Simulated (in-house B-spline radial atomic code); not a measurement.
# Lu¹⁷⁺: excited configurations in jj coupling

Wanted: excitation energies of Lu¹⁷⁺ as differences of total energies (ΔSCF).

The numbers are computed with in-house B-spline radial atomic code version 1 (Dirac-Hartree-Fock, average of configuration, Fermi nucleus, basis-set limit), except any that are marked as measured or tabulated.

**1. What is computed**

- element: lutetium (Z = 71)
- charge: +17
- electrons: 54
- configuration: 1s2 2s2 2p6 3s2 3p6 3d10 4s2 4p6 4d10 4f-6 4f+2
- Hamiltonian: Dirac-Coulomb
- nucleus: Fermi, rms radius 5.370 fm

In configurations, a minus sign after the shell means j = l − 1/2 and a plus sign j = l + 1/2; the count of electrons follows.

The run's settings:

```ini
Z = 71
electrons = 54.0
configuration = 1s2 2s2 2p6 3s2 3p6 3d10 4s2 4p6 4d10 4f-6 4f+2
hamiltonian = dirac
method = hf
spin_polarised = False
nucleus = fermi
rms_radius = 5.37
mass_number = 175
atomic_mass = 174.940777211
speed_of_light = 137.035999084
```

The reference is known from an earlier run: -14470.268806 hartree in all. Up to eight levels, counted from the top:

| orbital | occupation | energy (eV) | <r> (bohr) |
| --- | --- | --- | --- |
| 3d5/2 | 6 | -2045.10 | 0.1938 |
| 4s1/2 | 2 | -934.61 | 0.4709 |
| 4p1/2 | 2 | -841.74 | 0.4761 |
| 4p3/2 | 4 | -778.19 | 0.5034 |
| 4d3/2 | 4 | -625.91 | 0.5144 |
| 4d5/2 | 6 | -604.11 | 0.5249 |
| 4f5/2 | 6 | -415.92 | 0.5427 |
| 4f7/2 | 2 | -410.39 | 0.5490 |

**2. 1s2 2s2 2p6 3s2 3p6 3d10 4s2 4p6 4d-3 4d+6 4f+8 5p+1**

Changes to the settings of step 1:

```diff
@@ -2,3 +2,3 @@
 electrons = 54.0
-configuration = 1s2 2s2 2p6 3s2 3p6 3d10 4s2 4p6 4d10 4f-6 4f+2
+configuration = 1s2 2s2 2p6 3s2 3p6 3d10 4s2 4p6 4d-3 4d+6 4f+8 5p+1
 hamiltonian = dirac
```

Main fields of the result record, rounded:

```text
{
  "status": "converged",
  "scf [iteration, energy, orbital gradient]": [
    [1, -14365.5721661, 3.31],
    [2, -14440.5311133, 1.55],
    [3, -14458.5332519, 0.445],
    [4, -14460.2386959, 0.133],
    [5, -14460.3611367, 0.0568],
    [6, -14460.3915902, 0.00473],
    [7, -14460.3917001, 0.000498],
    [8, -14460.3917012, 2.98e-05],
    [9, -14460.3917012, 9.46e-07],
    [10, -14460.3917012, 2.81e-08]
  ],
  "energy [hartree]": {"total": -14460.3917012, "kinetic": 16120.1307378, "nuclear": -35100.8371706, "coulomb": 4799.64559316, "exact_exchange": -279.330861596},
  "breit [hartree]": {"gaunt": 16.5732, "retardation": -1.753021, "frequency_dependence": -0.2703531},
  "qed [hartree]": {"self_energy": 11.95287, "uehling": -2.142953, "wichmann_kroll": 0.0798926},
  "recoil [hartree]": 0.02850748,
  "total_with_corrections [hartree]": -14435.923553,
  "orbitals [hartree, bohr; first row names the columns]": [
    ["name", "occ", "eps", "<r>"],
    ["1s1/2", 2.0, -2357.3532, 0.019319],
    ["2s1/2", 2.0, -419.37313, 0.081182],
    ["2p1/2", 2.0, -400.09499, 0.067482],
    ["2p3/2", 4.0, -358.97826, 0.075057],
    ["3s1/2", 2.0, -109.48324, 0.21143],
    ["3p1/2", 2.0, -100.90701, 0.20145],
    ["3p3/2", 4.0, -92.114973, 0.2156],
    ["3d3/2", 4.0, -77.691993, 0.1894],
    ["3d5/2", 6.0, -76.059571, 0.19407],
    ["4s1/2", 2.0, -34.842164, 0.46909],
    ["4p1/2", 2.0, -31.020964, 0.47417],
    ["4p3/2", 4.0, -29.232252, 0.50052],
    ["4d3/2", 3.0, -22.930971, 0.51207],
    ["4d5/2", 6.0, -23.055096, 0.51957],
    ["4f7/2", 8.0, -15.695796, 0.53807],
    ["5p3/2", 1.0, -12.810344, 1.0361]
  ],
  "sum_r [bohr^k]": {"-1": 494.4011, "1": 18.12928, "2": 9.707471},
  "energy_minus_base [hartree]": 9.87710517,
  "energy_minus_base_with_corrections [hartree]": 9.85365745
}
```

Wall time 0.81 s (1 thread, shared host).

energy_minus_base is the energy less that of the reference run.

**3. Configuration 1s2 2s2 2p6 3s2 3p6 3d10 4s2 4p6 4d10 4f-3 4f+5**

Changes to the settings of step 2:

```diff
@@ -2,3 +2,3 @@
 electrons = 54.0
-configuration = 1s2 2s2 2p6 3s2 3p6 3d10 4s2 4p6 4d-3 4d+6 4f+8 5p+1
+configuration = 1s2 2s2 2p6 3s2 3p6 3d10 4s2 4p6 4d10 4f-3 4f+5
 hamiltonian = dirac
```

Result record:

```text
{
  "status": "converged",
  "scf [iteration, energy, orbital gradient]": [
    [1, -14376.4724636, 3.26],
    [2, -14448.3168595, 1.5],
    [3, -14467.9665999, 0.417],
    [4, -14469.7506906, 0.114],
    [5, -14469.8545039, 0.0575],
    [6, -14469.8892258, 0.00465],
    [7, -14469.8893592, 0.000485],
    [8, -14469.8893607, 3.21e-05],
    [9, -14469.8893607, 1.15e-06],
    [10, -14469.8893607, 2.6e-08]
  ],
  "energy [hartree]": {"total": -14469.8893607, "kinetic": 16130.1669831, "nuclear": -35151.8959034, "coulomb": 4830.266007, "exact_exchange": -278.426447366},
  "breit [hartree]": {"gaunt": 16.5868, "retardation": -1.753074, "frequency_dependence": -0.2693148},
  "qed [hartree]": {"self_energy": 11.94886, "uehling": -2.142745, "wichmann_kroll": 0.07988447},
  "recoil [hartree]": 0.02850045,
  "total_with_corrections [hartree]": -14445.4104486,
  "orbitals [hartree, bohr; first row names the columns]": [
    ["name", "occ", "eps", "<r>"],
    ["1s1/2", 2.0, -2356.6104, 0.019319],
    ["2s1/2", 2.0, -418.61445, 0.081187],
    ["2p1/2", 2.0, -399.36021, 0.067489],
    ["2p3/2", 4.0, -358.20317, 0.075062],
    ["3s1/2", 2.0, -108.81346, 0.21151],
    ["3p1/2", 2.0, -100.31461, 0.20168],
    ["3p3/2", 4.0, -91.397887, 0.21564],
    ["3d3/2", 4.0, -77.173921, 0.18957],
    ["3d5/2", 6.0, -75.277678, 0.19397],
    ["4s1/2", 2.0, -34.364028, 0.47083],
    ["4p1/2", 2.0, -30.807126, 0.476],
    ["4p3/2", 4.0, -28.68245, 0.50315],
    ["4d3/2", 4.0, -22.744214, 0.51507],
    ["4d5/2", 6.0, -22.395253, 0.52405],
    ["4f5/2", 3.0, -15.215473, 0.54339],
    ["4f7/2", 5.0, -15.158132, 0.54761]
  ],
  "sum_r [bohr^k]": {"-1": 495.1203, "1": 17.72628, "2": 8.97172},
  "energy_minus_base [hartree]": 0.379445672,
  "energy_minus_base_with_corrections [hartree]": 0.36676189
}
```

Wall time 0.76 s (1 thread, shared host).

**4. 1s2 2s2 2p6 3s2 3p6 3d10 4s2 4p6 4d10 4f-1 4f+7**

Changes to the settings of step 3:

```diff
@@ -2,3 +2,3 @@
 electrons = 54.0
-configuration = 1s2 2s2 2p6 3s2 3p6 3d10 4s2 4p6 4d10 4f-3 4f+5
+configuration = 1s2 2s2 2p6 3s2 3p6 3d10 4s2 4p6 4d10 4f-1 4f+7
 hamiltonian = dirac
```

Result record:

```text
{
  "status": "converged",
  "scf [iteration, energy, orbital gradient]": [
    [1, -14376.4575438, 3.26],
    [2, -14448.9614529, 1.49],
    [3, -14467.9880128, 0.427],
    [4, -14469.7325991, 0.115],
    [5, -14469.8418485, 0.0573],
    [6, -14469.874844, 0.0046],
    [7, -14469.8749564, 0.000536],
    [8, -14469.8749579, 3.99e-05],
    [9, -14469.8749579, 1.15e-06],
    [10, -14469.8749579, 2.69e-08]
  ],
  "energy [hartree]": {"total": -14469.8749579, "kinetic": 16129.872505, "nuclear": -35150.9597422, "coulomb": 4831.38988253, "exact_exchange": -280.177603334},
  "breit [hartree]": {"gaunt": 16.58232, "retardation": -1.753102, "frequency_dependence": -0.2693615},
  "qed [hartree]": {"self_energy": 11.9495, "uehling": -2.142752, "wichmann_kroll": 0.07988473},
  "recoil [hartree]": 0.02850133,
  "total_with_corrections [hartree]": -14445.3999649,
  "orbitals [hartree, bohr; first row names the columns]": [
    ["name", "occ", "eps", "<r>"],
    ["1s1/2", 2.0, -2356.624, 0.019319],
    ["2s1/2", 2.0, -418.62941, 0.081187],
    ["2p1/2", 2.0, -399.37381, 0.067489],
    ["2p3/2", 4.0, -358.21891, 0.075062],
    ["3s1/2", 2.0, -108.82634, 0.21151],
    ["3p1/2", 2.0, -100.28076, 0.20159],
    ["3p3/2", 4.0, -91.437429, 0.21568],
    ["3d3/2", 4.0, -77.105083, 0.18935],
    ["3d5/2", 6.0, -75.34823, 0.19411],
    ["4s1/2", 2.0, -34.36892, 0.47079],
    ["4p1/2", 2.0, -30.715926, 0.476],
    ["4p3/2", 4.0, -28.732396, 0.50304],
    ["4d3/2", 4.0, -22.565984, 0.51555],
    ["4d5/2", 6.0, -22.518859, 0.52356],
    ["4f5/2", 1.0, -15.162756, 0.54403],
    ["4f7/2", 7.0, -15.202824, 0.54687]
  ],
  "sum_r [bohr^k]": {"-1": 495.1071, "1": 17.72864, "2": 8.973883},
  "energy_minus_base [hartree]": 0.393848394,
  "energy_minus_base_with_corrections [hartree]": 0.377245519
}
```

Run time: 0.75 s. Hardware: 1 thread, shared host.

**5. 1s2 2s2 2p6 3s2 3p6 3d10 4s2 4p6 4d10 4f-2 4f+6**

Changes to the settings of step 4:

```diff
@@ -2,3 +2,3 @@
 electrons = 54.0
-configuration = 1s2 2s2 2p6 3s2 3p6 3d10 4s2 4p6 4d10 4f-1 4f+7
+configuration = 1s2 2s2 2p6 3s2 3p6 3d10 4s2 4p6 4d10 4f-2 4f+6
 hamiltonian = dirac
```

Result record:

```text
{
  "status": "converged",
  "scf [iteration, energy, orbital gradient]": [
    [1, -14376.4507331, 3.26],
    [2, -14448.5054825, 1.49],
    [3, -14467.9473668, 0.422],
    [4, -14469.7184638, 0.114],
    [5, -14469.8239709, 0.0574],
    [6, -14469.8581639, 0.00463],
    [7, -14469.8582913, 0.000501],
    [8, -14469.8582927, 3.65e-05],
    [9, -14469.8582927, 1.17e-06],
    [10, -14469.8582927, 3.07e-08]
  ],
  "energy [hartree]": {"total": -14469.8582927, "kinetic": 16129.996553, "nuclear": -35151.3594962, "coulomb": 4830.49547698, "exact_exchange": -278.990826578},
  "breit [hartree]": {"gaunt": 16.5841, "retardation": -1.753088, "frequency_dependence": -0.2693383},
  "qed [hartree]": {"self_energy": 11.94919, "uehling": -2.142748, "wichmann_kroll": 0.07988461},
  "recoil [hartree]": 0.02850089,
  "total_with_corrections [hartree]": -14445.381795,
  "orbitals [hartree, bohr; first row names the columns]": [
    ["name", "occ", "eps", "<r>"],
    ["1s1/2", 2.0, -2356.6182, 0.019319],
    ["2s1/2", 2.0, -418.62298, 0.081187],
    ["2p1/2", 2.0, -399.36804, 0.067489],
    ["2p3/2", 4.0, -358.21208, 0.075062],
    ["3s1/2", 2.0, -108.82098, 0.21151],
    ["3p1/2", 2.0, -100.29876, 0.20163],
    ["3p3/2", 4.0, -91.418727, 0.21566],
    ["3d3/2", 4.0, -77.140537, 0.18946],
    ["3d5/2", 6.0, -75.31401, 0.19404],
    ["4s1/2", 2.0, -34.367175, 0.47081],
    ["4p1/2", 2.0, -30.762215, 0.476],
    ["4p3/2", 4.0, -28.708071, 0.50309],
    ["4d3/2", 4.0, -22.655743, 0.5153],
    ["4d5/2", 6.0, -22.457682, 0.5238],
    ["4f5/2", 2.0, -15.18975, 0.54369],
    ["4f7/2", 6.0, -15.181111, 0.54722]
  ],
  "sum_r [bohr^k]": {"-1": 495.1127, "1": 17.7279, "2": 8.973461},
  "energy_minus_base [hartree]": 0.410513584,
  "energy_minus_base_with_corrections [hartree]": 0.395415424
}
```

It took 0.82 s on 1 thread, shared host.

Radial density 4πr²n(r) and radial functions P(r) = rR(r):

| r (bohr) | 4πr²n | 4d5/2 | 4f7/2 |
| --- | --- | --- | --- |
| 0.00153 | 12.51 | 0.0000 | 0.0000 |
| 0.00222 | 21.45 | 0.0001 | 0.0000 |
| 0.00323 | 35.30 | 0.0003 | 0.0000 |
| 0.00471 | 54.58 | 0.0009 | 0.0000 |
| 0.00685 | 76.63 | 0.0024 | 0.0000 |
| 0.00998 | 94.61 | 0.0069 | 0.0001 |
| 0.0145 | 99.07 | 0.0188 | 0.0003 |
| 0.0211 | 90.61 | 0.0491 | 0.0011 |
| 0.0308 | 90.83 | 0.1207 | 0.0041 |
| 0.0448 | 115.6 | 0.2671 | 0.0146 |
| 0.0652 | 127.1 | 0.5148 | 0.0476 |
| 0.0950 | 102.4 | 0.8051 | 0.1388 |
| 0.138 | 109.3 | 0.8841 | 0.3447 |
| 0.201 | 104.0 | 0.3817 | 0.7105 |
| 0.293 | 56.31 | -0.6927 | 1.1536 |
| 0.426 | 64.33 | -1.5041 | 1.3951 |
| 0.621 | 40.57 | -1.3008 | 1.1904 |
| 0.904 | 7.542 | -0.5465 | 0.6565 |
| 1.32 | 0.3816 | -0.0930 | 0.1897 |
| 1.92 | 0.003686 | -0.0046 | 0.0209 |

On the record's full grid the radial density has clear maxima near r = 0.015, 0.065, 0.17, 0.43 bohr.

X-ray form factor of the spherical density:

| sinθ/λ (1/Å) | f (electrons) |
| --- | --- |
| 0 | 54.000 |
| 0.1 | 53.345 |
| 0.2 | 51.459 |
| 0.3 | 48.557 |
| 0.4 | 44.946 |
| 0.6 | 36.925 |
| 0.8 | 29.600 |
| 1 | 24.025 |
| 1.4 | 17.725 |
| 1.8 | 14.587 |
| 2.5 | 10.400 |
| 4 | 5.467 |
| 6 | 3.650 |

**6. Energies above the reference**

| net move | configuration | energy above the reference (eV) | with Breit, QED, recoil (eV) | largest <r> (bohr) |
| --- | --- | --- | --- | --- |
| 3×4f5/2 → 3×4f7/2 | 1s2 2s2 2p6 3s2 3p6 3d10 4s2 4p6 4d10 4f-3 4f+5 | 10.325 | 9.980 | 0.548 |
| 5×4f5/2 → 5×4f7/2 | 1s2 2s2 2p6 3s2 3p6 3d10 4s2 4p6 4d10 4f-1 4f+7 | 10.717 | 10.265 | 0.547 |
| 4×4f5/2 → 4×4f7/2 | 1s2 2s2 2p6 3s2 3p6 3d10 4s2 4p6 4d10 4f-2 4f+6 | 11.171 | 10.760 | 0.547 |
| 4d3/2, 6×4f5/2 → 6×4f7/2, 5p3/2 | 1s2 2s2 2p6 3s2 3p6 3d10 4s2 4p6 4d-3 4d+6 4f+8 5p+1 | 268.77 | 268.13 | 1.04 |

At the bottom stands 3×4f5/2 → 3×4f7/2 (10.325 eV), at the top 4d3/2, 6×4f5/2 → 6×4f7/2, 5p3/2 (268.77 eV). These are averages over configurations, without correlation, not spectroscopic levels.
